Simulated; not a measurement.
# SnBrCl3: from a guess to a relaxed structure, part 3 of 3

Aim: relax a trial structure of SnBrCl3 and see where it ends.

DFT PBE, scalar-relativistic, plane waves, PAW. The steps go on from the part before.

**4. Full relaxation**

The end of the coarse run is made exact in the group found at a tolerance of 0.06 Å and reduced to its primitive cell.

Input file input.yaml:

```yaml
crystal:
  lattice:
    - [3.6292468186, -3.7820854511, 0.0]
    - [3.6292468186, 3.7820854511, 0.0]
    - [0.0, 0.0, 5.207816553]
  atoms:
    - { symbol: Sn, position: [0.0, 0.0, 0.0] }
    - { symbol: Br, position: [0.5, 0.5, 0.5] }
    - { symbol: Cl, position: [0.0, 0.0, 0.5] }
    - { symbol: Cl, position: [0.0, 0.5, 0.0] }
    - { symbol: Cl, position: [0.5, 0.0, 0.0] }
basis:
  ecutwfc: 420
kpoints:
  mp_grid: { grid: [8, 8, 8] }
hamiltonian:
  xc: pbe
scf:
  occupations: { method: gaussian, width: 0.1 }
output:
  forces: true
  stress: true
  eigenvalues: true
relax:
  adjacent_minimum: "off"
  f_tol: 0.01
  max_steps: 80
  cell: { stress_tol: 0.05 }
```

On the command line:

```bash
$ dft run input.yaml --threads 1 --pin off --max-ram 2560MiB --backend cpu --events-out ev --progress --plain --runs-dir out
```

What it wrote:

```text
Warning: RAYON_NUM_THREADS=1 ignored (pool sized by the plan → 1); use --threads N
Engine: dft, x86_64-unknown-linux-gnu
Pseudopotentials: kind: paw
Pseudopotential: Sn, paw, valence charge 14, recommended cutoff 420 eV (normal), Sn.paw
Pseudopotential: Br, paw, valence charge 7, recommended cutoff 420 eV (normal), Br.paw
Pseudopotential: Cl, paw, valence charge 7, recommended cutoff 420 eV (normal), Cl.paw
Functional definition: PBE
  parameter kappa = 0.804
  parameter beta = 0.06672455060314922
  exchange = pbe_x(kappa = kappa, mu = beta*pi^2/3)
  correlation = pbe_c(beta = beta)
Crystal: 5 atoms, lattice volume = 142.966 Å³
Basis set: ecut = 420 eV, 2821 PW (Γ), exchange–correlation on 72×72×72 points (8 copies of the dense FFT grid, shifted against one another)
Bands: 26, of which v1, the nominal top of the filled ones, is band 21 counted from 1 (20 counted from 0)
Symmetry: 8 space group operations
Space group: Cmmm (ITA 65), of the structure as read, at distance tolerance 5.2e-5 Å
k-points: 105 of 512
Non-local potential: Sn, projectors of the file, l = 0: 2, l = 1: 2, l = 2: 2, l = 3: 2
Non-local potential: Br, projectors of the file, l = 0: 2, l = 1: 2, l = 2: 2
Non-local potential: Cl, projectors of the file, l = 0: 2, l = 1: 2, l = 2: 2
PAW form: soft (Blöchl's): semilocal exchange-correlation on the pseudo side does not see the compensation charge
PAW one-centre angular grid: Sn, 590 points (default); XC on 64 Gauss nodes
PAW one-centre angular grid: Br, 110 points (default); XC on 64 Gauss nodes
PAW one-centre angular grid: Cl, 110 points (default); XC on 64 Gauss nodes
Initial density: superposition of atomic densities (neutral atoms: chi_scale 0, normalization atom), corrected by the library's trained network
Initial wavefunctions: pseudopotential atomic-orbital guess
Functional: x = pbe(κ = 0.804, μ = 0.2195149727645171), c = pbe(β = 0.06672455060314922)
SCF iter   1: F=—  HF=-12047.807437 eV  |F-HF|=—  |Δ(HF+E_count)|=         —  Δρ=4.30e-3  dr2=4.96e-2  ethr=1.77e-3  ⟨swp⟩=7.1  Hψ=14616  notcnv=0
preconditioner: auto → LDOS  [metal: Δε(μ)=0.001 eV  Ē_g=10.246 eV  σ=0.100 eV  W_gap=0.01  n_scr=26 (ndim 8)  ℏωp=17.6 eV  f_vac=0.034  D(μ)=13.90/eV (n_scr^D=174)  β→1.0]
SCF iter   2: F=—  HF=-12047.807090 eV  |F-HF|=—  |Δ(HF+E_count)|=   3.48e-4  Δρ=5.27e-3  dr2=4.30e-2  ethr=1.18e-4  ⟨swp⟩=2.0  Hψ=5589  notcnv=0  defer=1
SCF iter   3: F=—  HF=-12047.802890 eV  |F-HF|=—  |Δ(HF+E_count)|=   4.20e-3  Δρ=2.04e-3  dr2=1.89e-2  ethr=1.02e-4  ⟨swp⟩=1.0  Hψ=2698  notcnv=0  defer=1
SCF iter   4: F=—  HF=-12047.801290 eV  |F-HF|=—  |Δ(HF+E_count)|=   1.60e-3  Δρ=1.68e-3  dr2=1.27e-2  ethr=4.49e-5  ⟨swp⟩=1.0  Hψ=2698  notcnv=0  defer=1
SCF iter   5: F=—  HF=-12047.799870 eV  |F-HF|=—  |Δ(HF+E_count)|=   1.42e-3  Δρ=8.26e-4  dr2=2.58e-3  ethr=3.03e-5  ⟨swp⟩=1.0  Hψ=2698  notcnv=0  defer=1
SCF iter   6: F=—  HF=-12047.799752 eV  |F-HF|=—  |Δ(HF+E_count)|=   1.18e-4  Δρ=9.70e-4  dr2=1.11e-3  ethr=6.13e-6  ⟨swp⟩=1.9  Hψ=2829  notcnv=0  defer=1
SCF iter   7: F=—  HF=-12047.799603 eV  |F-HF|=—  |Δ(HF+E_count)|=   1.49e-4  Δρ=9.53e-5  dr2=1.68e-5  ethr=2.64e-6  ⟨swp⟩=1.0  Hψ=2698  notcnv=0  defer=1
SCF iter   8: F=—  HF=-12047.799633 eV  |F-HF|=—  |Δ(HF+E_count)|=   3.01e-5  Δρ=8.30e-5  dr2=1.18e-5  ethr=4.01e-8  ⟨swp⟩=2.0  Hψ=4944  notcnv=0  defer=1
SCF iter   9: F=—  HF=-12047.799628 eV  |F-HF|=—  |Δ(HF+E_count)|=   4.86e-6  Δρ=1.35e-5  dr2=5.68e-7  ethr=2.82e-8  ⟨swp⟩=2.0  Hψ=4054  notcnv=0  defer=1
SCF iter  10: F=—  HF=-12047.799628 eV  |F-HF|=—  |Δ(HF+E_count)|=   8.05e-8  Δρ=5.98e-6  dr2=1.08e-7  ethr=1.35e-9  ⟨swp⟩=2.7  Hψ=4910  notcnv=0  defer=1
SCF iter  11: F=-12047.799628 eV  HF=-12047.799628 eV  |F-HF|=9.62e-9  |Δ(HF+E_count)|=   1.74e-8  Δρ=2.43e-6  dr2=1.21e-8  ethr=2.38e-10  ⟨swp⟩=6.8  Hψ=10064  notcnv=0
SCF 1 converged in 11 iterations: F = -12047.799628 eV  dr2 = 1.21e-8
relax step   1: F+E_penalty+E_count = -12047.79962835 eV  Δ(F+E_penalty+E_count) = +0.000e0 eV  max|allowed force component| = 1.260e-28 eV/Å  Δτ_max = 0.0000 Å  P = +0.376 GPa  Ω = 142.966 Å³  (11 SCF iters, dr2 threshold 1.00e-7 eV, accepted)
Crystal: 5 atoms, lattice volume = 144.259 Å³
Basis set: ecut = 420 eV, 2837 PW (Γ), exchange–correlation on 72×72×72 points (8 copies of the dense FFT grid, shifted against one another)
Initial density: handed on by an earlier stage of this run
Initial wavefunctions: those handed on with the density
iter 1 solved again at ethr=5.47e-6 eV; its pass at ethr=3.10e-3 eV (dr2=2.30e-3 eV) is discarded
SCF iter   1: F=—  HF=-12047.803396 eV  |F-HF|=—  |Δ(HF+E_count)|=         —  Δρ=9.00e-4  dr2=2.10e-3  ethr=5.47e-6  ⟨swp⟩=2.2  Hψ=15023  notcnv=0
preconditioner: auto → LDOS  [metal: Δε(μ)=0.001 eV  Ē_g=10.229 eV  σ=0.100 eV  W_gap=0.00  n_scr=26 (ndim 8)  ℏωp=17.5 eV  f_vac=0.035  D(μ)=14.25/eV (n_scr^D=178)  β→1.0]
SCF iter   2: F=—  HF=-12047.803556 eV  |F-HF|=—  |Δ(HF+E_count)|=   1.60e-4  Δρ=1.50e-3  dr2=2.94e-3  ethr=5.00e-6  ⟨swp⟩=2.0  Hψ=3875  notcnv=0
SCF iter   3: F=—  HF=-12047.803258 eV  |F-HF|=—  |Δ(HF+E_count)|=   2.98e-4  Δρ=6.62e-4  dr2=1.02e-3  ethr=5.00e-6  ⟨swp⟩=1.0  Hψ=2730  notcnv=0
SCF iter   4: F=—  HF=-12047.803148 eV  |F-HF|=—  |Δ(HF+E_count)|=   1.10e-4  Δρ=2.19e-4  dr2=1.97e-4  ethr=2.43e-6  ⟨swp⟩=1.0  Hψ=2731  notcnv=0
SCF iter   5: F=—  HF=-12047.803159 eV  |F-HF|=—  |Δ(HF+E_count)|=   1.17e-5  Δρ=2.59e-4  dr2=9.43e-5  ethr=4.70e-7  ⟨swp⟩=1.7  Hψ=3364  notcnv=0
SCF iter   6: F=—  HF=-12047.803148 eV  |F-HF|=—  |Δ(HF+E_count)|=   1.16e-5  Δρ=8.44e-5  dr2=1.17e-5  ethr=2.24e-7  ⟨swp⟩=1.1  Hψ=2738  notcnv=0
SCF iter   7: F=—  HF=-12047.803147 eV  |F-HF|=—  |Δ(HF+E_count)|=   1.18e-6  Δρ=1.70e-5  dr2=8.20e-7  ethr=2.79e-8  ⟨swp⟩=1.0  Hψ=2736  notcnv=0
SCF iter   8: F=-12047.803147 eV  HF=-12047.803147 eV  |F-HF|=1.16e-7  |Δ(HF+E_count)|=   1.47e-8  Δρ=7.44e-6  dr2=1.59e-7  ethr=1.19e-9  ⟨swp⟩=6.6  Hψ=12169  notcnv=0
SCF 2 converged in 8 iterations: F = -12047.803147 eV  dr2 = 1.59e-7
relax step   2: F+E_penalty+E_count = -12047.80314663 eV  Δ(F+E_penalty+E_count) = -3.518e-3 eV  max|allowed force component| = 1.026e-29 eV/Å  Δτ_max = 0.0000 Å  P = +0.110 GPa  Ω = 144.259 Å³  energy of the carried Pulay correction = -1.542e-4 eV  (8 SCF iters, dr2 threshold 5.00e-7 eV, accepted)
Crystal: 5 atoms, lattice volume = 144.976 Å³
Basis set: ecut = 420 eV, 2853 PW (Γ), exchange–correlation on 72×72×72 points (8 copies of the dense FFT grid, shifted against one another)
iter 1 solved again at ethr=5.25e-6 eV; its pass at ethr=3.10e-3 eV (dr2=2.21e-3 eV) is discarded
SCF iter   1: F=—  HF=-12047.804883 eV  |F-HF|=—  |Δ(HF+E_count)|=         —  Δρ=1.30e-3  dr2=2.19e-3  ethr=5.25e-6  ⟨swp⟩=2.0  Hψ=16261  notcnv=0
preconditioner: auto → LDOS  [metal: Δε(μ)=0.004 eV  Ē_g=10.227 eV  σ=0.100 eV  W_gap=0.02  n_scr=26 (ndim 8)  ℏωp=17.4 eV  f_vac=0.035  D(μ)=14.42/eV (n_scr^D=178)  β→1.0]
SCF iter   2: F=—  HF=-12047.805843 eV  |F-HF|=—  |Δ(HF+E_count)|=   9.60e-4  Δρ=2.79e-3  dr2=8.51e-3  ethr=5.21e-6  ⟨swp⟩=2.0  Hψ=4125  notcnv=0  recentre
SCF iter   3: F=—  HF=-12047.804611 eV  |F-HF|=—  |Δ(HF+E_count)|=   1.23e-3  Δρ=2.50e-4  dr2=2.64e-4  ethr=5.21e-6  ⟨swp⟩=2.0  Hψ=4090  notcnv=0
SCF iter   4: F=—  HF=-12047.804601 eV  |F-HF|=—  |Δ(HF+E_count)|=   9.79e-6  Δρ=2.62e-4  dr2=1.49e-4  ethr=6.28e-7  ⟨swp⟩=1.0  Hψ=2730  notcnv=0
SCF iter   5: F=—  HF=-12047.804589 eV  |F-HF|=—  |Δ(HF+E_count)|=   1.17e-5  Δρ=1.41e-4  dr2=7.00e-5  ethr=3.54e-7  ⟨swp⟩=1.0  Hψ=2730  notcnv=0
SCF iter   6: F=—  HF=-12047.804613 eV  |F-HF|=—  |Δ(HF+E_count)|=   2.37e-5  Δρ=5.29e-5  dr2=6.96e-6  ethr=1.67e-7  ⟨swp⟩=1.0  Hψ=2730  notcnv=0
SCF iter   7: F=—  HF=-12047.804612 eV  |F-HF|=—  |Δ(HF+E_count)|=   4.23e-7  Δρ=2.19e-5  dr2=1.06e-6  ethr=1.66e-8  ⟨swp⟩=2.3  Hψ=4578  notcnv=0
SCF iter   8: F=-12047.804612 eV  HF=-12047.804612 eV  |F-HF|=8.66e-8  |Δ(HF+E_count)|=   9.69e-8  Δρ=6.23e-6  dr2=1.11e-7  ethr=3.02e-10  ⟨swp⟩=4.3  Hψ=11299  notcnv=0
SCF 3 converged in 8 iterations: F = -12047.804612 eV  dr2 = 1.11e-7
relax step   3: F+E_penalty+E_count = -12047.80461217 eV  Δ(F+E_penalty+E_count) = -1.466e-3 eV  max|allowed force component| = 4.497e-30 eV/Å  Δτ_max = 0.0000 Å  P = -0.030 GPa  Ω = 144.976 Å³  energy of the carried Pulay correction = -2.387e-4 eV  (8 SCF iters, dr2 threshold 1.27e-7 eV, accepted)
Crystal: 5 atoms, lattice volume = 144.796 Å³
Basis set: ecut = 420 eV, 2849 PW (Γ), exchange–correlation on 72×72×72 points (8 copies of the dense FFT grid, shifted against one another)
iter 1 solved again at ethr=8.14e-6 eV; its pass at ethr=3.10e-3 eV (dr2=3.42e-3 eV) is discarded
SCF iter   1: F=—  HF=-12047.805925 eV  |F-HF|=—  |Δ(HF+E_count)|=         —  Δρ=1.75e-3  dr2=3.37e-3  ethr=8.14e-6  ⟨swp⟩=2.0  Hψ=15853  notcnv=0
preconditioner: auto → LDOS  [metal: Δε(μ)=0.003 eV  Ē_g=10.237 eV  σ=0.100 eV  W_gap=0.02  n_scr=26 (ndim 8)  ℏωp=17.5 eV  f_vac=0.035  D(μ)=14.43/eV (n_scr^D=178)  β→1.0]
SCF iter   2: F=—  HF=-12047.807865 eV  |F-HF|=—  |Δ(HF+E_count)|=   1.94e-3  Δρ=3.98e-3  dr2=1.69e-2  ethr=8.02e-6  ⟨swp⟩=2.0  Hψ=4135  notcnv=0  recentre
SCF iter   3: F=—  HF=-12047.805437 eV  |F-HF|=—  |Δ(HF+E_count)|=   2.43e-3  Δρ=1.71e-4  dr2=5.13e-5  ethr=8.02e-6  ⟨swp⟩=2.0  Hψ=4104  notcnv=0
SCF iter   4: F=—  HF=-12047.805472 eV  |F-HF|=—  |Δ(HF+E_count)|=   3.50e-5  Δρ=1.63e-4  dr2=3.13e-5  ethr=1.22e-7  ⟨swp⟩=2.1  Hψ=3482  notcnv=0
SCF iter   5: F=—  HF=-12047.805469 eV  |F-HF|=—  |Δ(HF+E_count)|=   2.81e-6  Δρ=3.79e-5  dr2=5.39e-6  ethr=7.46e-8  ⟨swp⟩=1.0  Hψ=2730  notcnv=0
SCF iter   6: F=—  HF=-12047.805470 eV  |F-HF|=—  |Δ(HF+E_count)|=   5.72e-7  Δρ=2.48e-5  dr2=2.09e-6  ethr=1.28e-8  ⟨swp⟩=1.2  Hψ=2770  notcnv=0
SCF iter   7: F=—  HF=-12047.805469 eV  |F-HF|=—  |Δ(HF+E_count)|=   2.77e-7  Δρ=1.04e-5  dr2=4.41e-7  ethr=4.99e-9  ⟨swp⟩=1.2  Hψ=2749  notcnv=0
SCF iter   8: F=—  HF=-12047.805469 eV  |F-HF|=—  |Δ(HF+E_count)|=   4.20e-8  Δρ=4.52e-6  dr2=6.94e-8  ethr=1.05e-9  ⟨swp⟩=2.3  Hψ=3855  notcnv=0
SCF iter   9: F=-12047.805469 eV  HF=-12047.805469 eV  |F-HF|=2.05e-8  |Δ(HF+E_count)|=   3.87e-9  Δρ=2.39e-6  dr2=2.28e-8  ethr=6.75e-11  ⟨swp⟩=4.6  Hψ=9637  notcnv=0
SCF 4 converged in 9 iterations: F = -12047.805469 eV  dr2 = 2.28e-8
relax step   4: F+E_penalty+E_count = -12047.80546926 eV  Δ(F+E_penalty+E_count) = -8.571e-4 eV  max|allowed force component| = 1.136e-29 eV/Å  Δτ_max = 0.0000 Å  P = +0.006 GPa  Ω = 144.796 Å³  energy of the carried Pulay correction = -2.164e-4 eV  (9 SCF iters, dr2 threshold 2.83e-8 eV, accepted)
Crystal: 5 atoms, lattice volume = 144.791 Å³
Basis set: ecut = 420 eV, 2817 PW (Γ), exchange–correlation on 72×72×72 points (8 copies of the dense FFT grid, shifted against one another)
iter 1 solved again at ethr=4.12e-6 eV; its pass at ethr=3.10e-3 eV (dr2=1.73e-3 eV) is discarded
SCF iter   1: F=—  HF=-12047.805746 eV  |F-HF|=—  |Δ(HF+E_count)|=         —  Δρ=1.02e-3  dr2=1.12e-3  ethr=4.12e-6  ⟨swp⟩=2.9  Hψ=14690  notcnv=0
preconditioner: auto → LDOS  [metal: Δε(μ)=0.003 eV  Ē_g=10.262 eV  σ=0.100 eV  W_gap=0.02  n_scr=26 (ndim 8)  ℏωp=17.5 eV  f_vac=0.035  D(μ)=14.42/eV (n_scr^D=178)  β→1.0]
SCF iter   2: F=—  HF=-12047.806390 eV  |F-HF|=—  |Δ(HF+E_count)|=   6.44e-4  Δρ=2.31e-3  dr2=5.71e-3  ethr=2.68e-6  ⟨swp⟩=2.0  Hψ=4134  notcnv=0  recentre
SCF iter   3: F=—  HF=-12047.805573 eV  |F-HF|=—  |Δ(HF+E_count)|=   8.18e-4  Δρ=9.34e-5  dr2=1.11e-5  ethr=2.68e-6  ⟨swp⟩=2.0  Hψ=4108  notcnv=0
SCF iter   4: F=—  HF=-12047.805608 eV  |F-HF|=—  |Δ(HF+E_count)|=   3.55e-5  Δρ=5.15e-5  dr2=2.97e-6  ethr=2.65e-8  ⟨swp⟩=2.5  Hψ=4369  notcnv=0
SCF iter   5: F=—  HF=-12047.805606 eV  |F-HF|=—  |Δ(HF+E_count)|=   2.08e-6  Δρ=1.53e-5  dr2=4.21e-7  ethr=7.07e-9  ⟨swp⟩=2.0  Hψ=2835  notcnv=0
SCF iter   6: F=—  HF=-12047.805606 eV  |F-HF|=—  |Δ(HF+E_count)|=   8.56e-8  Δρ=5.97e-6  dr2=1.02e-7  ethr=1.00e-9  ⟨swp⟩=1.0  Hψ=2731  notcnv=0
SCF iter   7: F=—  HF=-12047.805606 eV  |F-HF|=—  |Δ(HF+E_count)|=  9.64e-11  Δρ=2.56e-6  dr2=3.00e-8  ethr=2.43e-10  ⟨swp⟩=1.5  Hψ=2821  notcnv=0
SCF iter   8: F=-12047.805606 eV  HF=-12047.805606 eV  |F-HF|=1.52e-9  |Δ(HF+E_count)|=   5.47e-9  Δρ=9.15e-7  dr2=2.10e-9  ethr=1.67e-11  ⟨swp⟩=4.2  Hψ=11327  notcnv=0
SCF 5 converged in 8 iterations: F = -12047.805606 eV  dr2 = 2.10e-9
relax step   5: F+E_penalty+E_count = -12047.80560607 eV  Δ(F+E_penalty+E_count) = -1.368e-4 eV  max|allowed force component| = 3.471e-30 eV/Å  Δτ_max = 0.0000 Å  P = +0.007 GPa  Ω = 144.791 Å³  energy of the carried Pulay correction = -2.152e-4 eV  (8 SCF iters, dr2 threshold 7.03e-9 eV, accepted)
Initial wavefunctions: pseudopotential atomic-orbital guess (no wavefunctions were taken with the density)
iter 1 solved again at ethr=3.50e-7 eV; its pass at ethr=3.10e-3 eV (dr2=1.47e-4 eV) is discarded
SCF iter   1: F=—  HF=-12047.805818 eV  |F-HF|=—  |Δ(HF+E_count)|=         —  Δρ=2.18e-5  dr2=8.16e-8  ethr=3.50e-7  ⟨swp⟩=3.5  Hψ=22232  notcnv=0
eigensolver tolerance schedule: the retry pair's looser diagonalisation over-reported the residual by 1801.66 of it (diagonalisation noise at 0.26 of the residual, at the tolerance the schedule requests for it); recorded, not acted on — ethr = c·dr2/N_el stays at c = 1.0e-1
preconditioner: auto → LDOS  [metal: Δε(μ)=0.008 eV  Ē_g=10.271 eV  σ=0.100 eV  W_gap=0.05  n_scr=26 (ndim 8)  ℏωp=17.5 eV  f_vac=0.035  D(μ)=14.43/eV (n_scr^D=178)  β→1.0]
SCF iter   2: F=—  HF=-12047.805858 eV  |F-HF|=—  |Δ(HF+E_count)|=   3.98e-5  Δρ=5.24e-6  dr2=3.59e-8  ethr=1.94e-10  ⟨swp⟩=2.8  Hψ=6298  notcnv=0
SCF iter   3: F=—  HF=-12047.805858 eV  |F-HF|=—  |Δ(HF+E_count)|=   1.75e-8  Δρ=3.97e-6  dr2=1.61e-8  ethr=8.55e-11  ⟨swp⟩=2.0  Hψ=4271  notcnv=0
SCF iter   4: F=—  HF=-12047.805858 eV  |F-HF|=—  |Δ(HF+E_count)|=   3.89e-9  Δρ=1.25e-6  dr2=1.86e-9  ethr=3.84e-11  ⟨swp⟩=2.0  Hψ=2835  notcnv=0
SCF iter   5: F=—  HF=-12047.805858 eV  |F-HF|=—  |Δ(HF+E_count)|=  1.75e-10  Δρ=3.82e-7  dr2=2.03e-10  ethr=4.43e-12  ⟨swp⟩=1.2  Hψ=2847  notcnv=0
SCF iter   6: F=-12047.805858 eV  HF=-12047.805858 eV  |F-HF|=1.82e-11  |Δ(HF+E_count)|=  6.73e-11  Δρ=9.14e-8  dr2=2.28e-11  ethr=1.00e-12  ⟨swp⟩=6.8  Hψ=11801  notcnv=0
SCF 6 converged in 6 iterations: F = -12047.805858 eV  dr2 = 2.28e-11
relax step   6: F+E_penalty+E_count = -12047.80585775 eV  Δ(F+E_penalty+E_count) = -2.517e-4 eV  max|allowed force component| = 5.014e-30 eV/Å  Δτ_max = 0.0000 Å  P = +0.006 GPa  Ω = 144.791 Å³  stress off target by 8.19e-3 GPa  SCF on the basis re-selected at this cell (its energy is not comparable with the rows above)  (6 SCF iters)
basis re-selected at this cell: Δ(F+E_penalty+E_count) = -2.517e-4 eV, ΔP = -0.000 GPa vs the last step (what re-selecting the basis moved, of the pressure what is left beyond the Pulay correction that the steps carried, after the strain that the cell walked since its last selection, with what the two solves' SCF thresholds leave and, on support functions, any second-order correction that the steps lacked; it is no measure of the basis error at this ecutwfc). This SCF's stress stands 8.19e-3 GPa from its target on what of the cell is left free (relax.cell.stress_tol is 5.00e-2 GPa) and its largest allowed force component is 5.01e-30 eV/Å (relax.f_tol is 1.00e-2 eV/Å): within both
SCF converged after 6 iterations
Free energy (F): -12047.805858 eV
Harris-Foulkes:  -12047.805858 eV  (|F-HF|=1.82e-11)
Internal energy: -12047.733683 eV  (E = F + TS)
E sigma→0 (E₀):  -12047.769771 eV
Entropy (-TS):   -0.072174 eV (-14.435 meV/atom)
Fermi energy:    2.514548 eV
--- Per-component energies (eV) ---
  E_band       = -273.325059
  E_kinetic    = 797.266388
  E_local      = -2435.726786  (includes V_loc(G=0)·N_el)
  E_nonlocal   = 123.726119
  E_hartree    = 1079.457033
  E_xc         = -963.452159
  E_vxc        = -559.029300  (∫ρ·V_xc dr)
  E_paw        = -8361.525026  (= ΣΔE_a)
  E_vpaw       = -358.475838  (= ΣTr[D̂ρ^β])
  E_aug_tail   = 0.000270  (compensation charges beyond the density's cutoff)
  E_ewald      = -2287.479523
  E_smearing   = -0.072174  (= −TS)
  E_closure    = 0.000000  (closes the sum)
  Σ components = -12047.805858   (vs F -12047.805858, Δ=0.00e0)
--- Forces (eV/Å), atoms counted from 1 ---
  atom   1  Sn    -0.00000000     0.00000000     0.00000000
  atom   2  Br     0.00000000    -0.00000000     0.00000000
  atom   3  Cl     0.00000000    -0.00000000     0.00000000
  atom   4  Cl     0.00000000     0.00000000     0.00000000
  atom   5  Cl    -0.00000000     0.00000000     0.00000000
  max |Σ_I F_I| component: 6.48e-30 eV/Å
--- Stress (GPa, compression-positive) ---
        0.008189       0.000000      -0.000000
        0.000000       0.007987       0.000000
       -0.000000       0.000000       0.003324
  P = ⅓ Tr σ = 0.0065 GPa (0.065 kbar)
--- Band table (eV; the first three rows and the last of 105) ---
  k-point 0: bands = ["-18.9244", "-18.9243", "-18.8357", "-18.8357", "-18.8357", "-12.3675", "-11.3261", "-11.3256", "-10.0757", "-2.2427", "-2.2426", "-2.2415", "-1.6713", "0.6130", "0.6131", "0.6131", "0.9021", "0.9024", "0.9024", "2.5669", "2.5669", "2.5669", "9.2035", "9.8809", "9.8809", "9.8811"]
  k-point 1: bands = ["-18.9244", "-18.9215", "-18.8358", "-18.8358", "-18.8357", "-12.3383", "-11.3675", "-11.3256", "-10.0791", "-2.7504", "-2.2229", "-2.2228", "-1.0381", "0.6057", "0.6057", "0.7213", "0.8852", "0.8853", "0.8855", "2.4745", "2.5384", "2.5385", "9.3784", "9.7994", "9.7995", "9.8753"]
  k-point 2: bands = ["-18.9244", "-18.9148", "-18.8360", "-18.8360", "-18.8357", "-12.2546", "-11.4824", "-11.3243", "-10.0866", "-3.2758", "-2.1732", "-2.1731", "-0.2872", "0.5660", "0.5661", "0.8460", "0.8658", "0.8659", "1.1443", "2.2513", "2.4695", "2.4696", "8.4980", "9.6749", "9.6750", "9.9205"]
  k-point 104: bands = ["-18.8954", "-18.8954", "-18.8369", "-18.8369", "-18.8369", "-11.7027", "-11.7026", "-11.7016", "-10.1026", "-5.8893", "-0.4384", "-0.4381", "-0.4381", "0.0693", "0.0697", "1.4537", "1.4538", "1.4538", "2.6138", "2.6140", "2.6140", "5.2541", "5.2552", "5.2552", "5.3348", "10.8075"]
--- Relaxed structure (5 steps of the walk, 5 accepted, 1 SCFs on fresh bases) ---
  F+E_penalty+E_count = -12047.80585775 eV   max|allowed force component| = 5.014e-30 eV/Å   (the final SCF, on the basis selected at the relaxed cell)
  cell:  # Å, volume = 144.7906 Å³
    - [3.7128701199115737, -3.7129642903109628, 1.6322309535434054e-33]
    - [3.7128701199115737, 3.7129642903109628, 2.3920037146843487e-34]
    - [1.342712388136566e-33, -9.590803563223669e-34, 5.251457213763042]
  atoms:
    - { symbol: Sn, position: [-3.2650994467771594e-34, -3.1632545800078437e-34, 5.103197550912454e-35] }
    - { symbol: Br, position: [0.5, 0.5, 0.5000000000000001] }
    - { symbol: Cl, position: [3.9113739467701875e-34, 4.013218813539504e-34, 0.5000000000000001] }
    - { symbol: Cl, position: [2.7755575615628914e-17, 0.5, -1.6376242379684055e-35] }
    - { symbol: Cl, position: [0.5, 2.7755575615628914e-17, -1.713465254612654e-35] }
```

Wall time 2.1 min (1 thread of Intel Xeon Platinum 8488C (Sapphire Rapids), shared host); peak memory 0.66 GiB.

The steps of the relaxation:

| step | E - E(step 1) (eV/cell) | largest force component (eV/Å) | pressure (GPa) | volume (Å³) |
| --- | --- | --- | --- | --- |
| 1 | 0.0000 | 0.0000 | 0.38 | 142.97 |
| 2 | -0.0035 | 0.0000 | 0.11 | 144.26 |
| 3 | -0.0050 | 0.0000 | -0.03 | 144.98 |
| 4 | -0.0058 | 0.0000 | 0.01 | 144.80 |
| 5 | -0.0060 | 0.0000 | 0.01 | 144.79 |
| 6 | -0.0062 | 0.0000 | 0.01 | 144.79 |

Step 1 is the start. Step 6 repeats the geometry before it on a plane-wave basis chosen anew for that cell, so its energy need not be comparable with the rows above.

Lengths and angles in the start's conventional setting:

|  | before | after | change |
| --- | --- | --- | --- |
| a (Å) | 7.258 | 7.426 | +2.3 % |
| b (Å) | 7.564 | 7.426 | -1.8 % |
| c (Å) | 5.208 | 5.251 | +0.8 % |
| volume (Å³/atom) | 28.59 | 28.96 | +1.3 % |
| shortest distance (Å) | 2.604 | 2.625 | +0.8 % |
| space group (0.01 Å) | Cmmm | Pm-3m | changed |

**5. Summary of results**

What follows sums up all 3 parts. Changes of volume or cell count from the first structure of part 1.

```
                                                                       quantity                                                                      value
                                         symmetry at the end (tolerance 0.05 Å)                                                space group Pm-3m (No. 221)
                                                              conventional cell  a = 5.251 Å, b = 5.251 Å, c = 5.251 Å, α = 90.00°, β = 90.00°, γ = 90.00°
                                                                         volume                                                              28.96 Å³/atom
energy over the elements (uncorrected; H, N, O, F and Cl as molecules), grey Sn                                                              -0.41 eV/atom
                                                                gap on the mesh                                                               none (metal)
```

What this shows: The symmetry goes from space group Cmmm (No. 65) to space group Pm-3m (No. 221), and the volume per atom grows by 20.4 % from the first guess. It lies below the elements, which doesn't yet make it stable: competing phases were not computed in this session. No finished test with a distortion of lower symmetry is shown, so the end may be a saddle point.
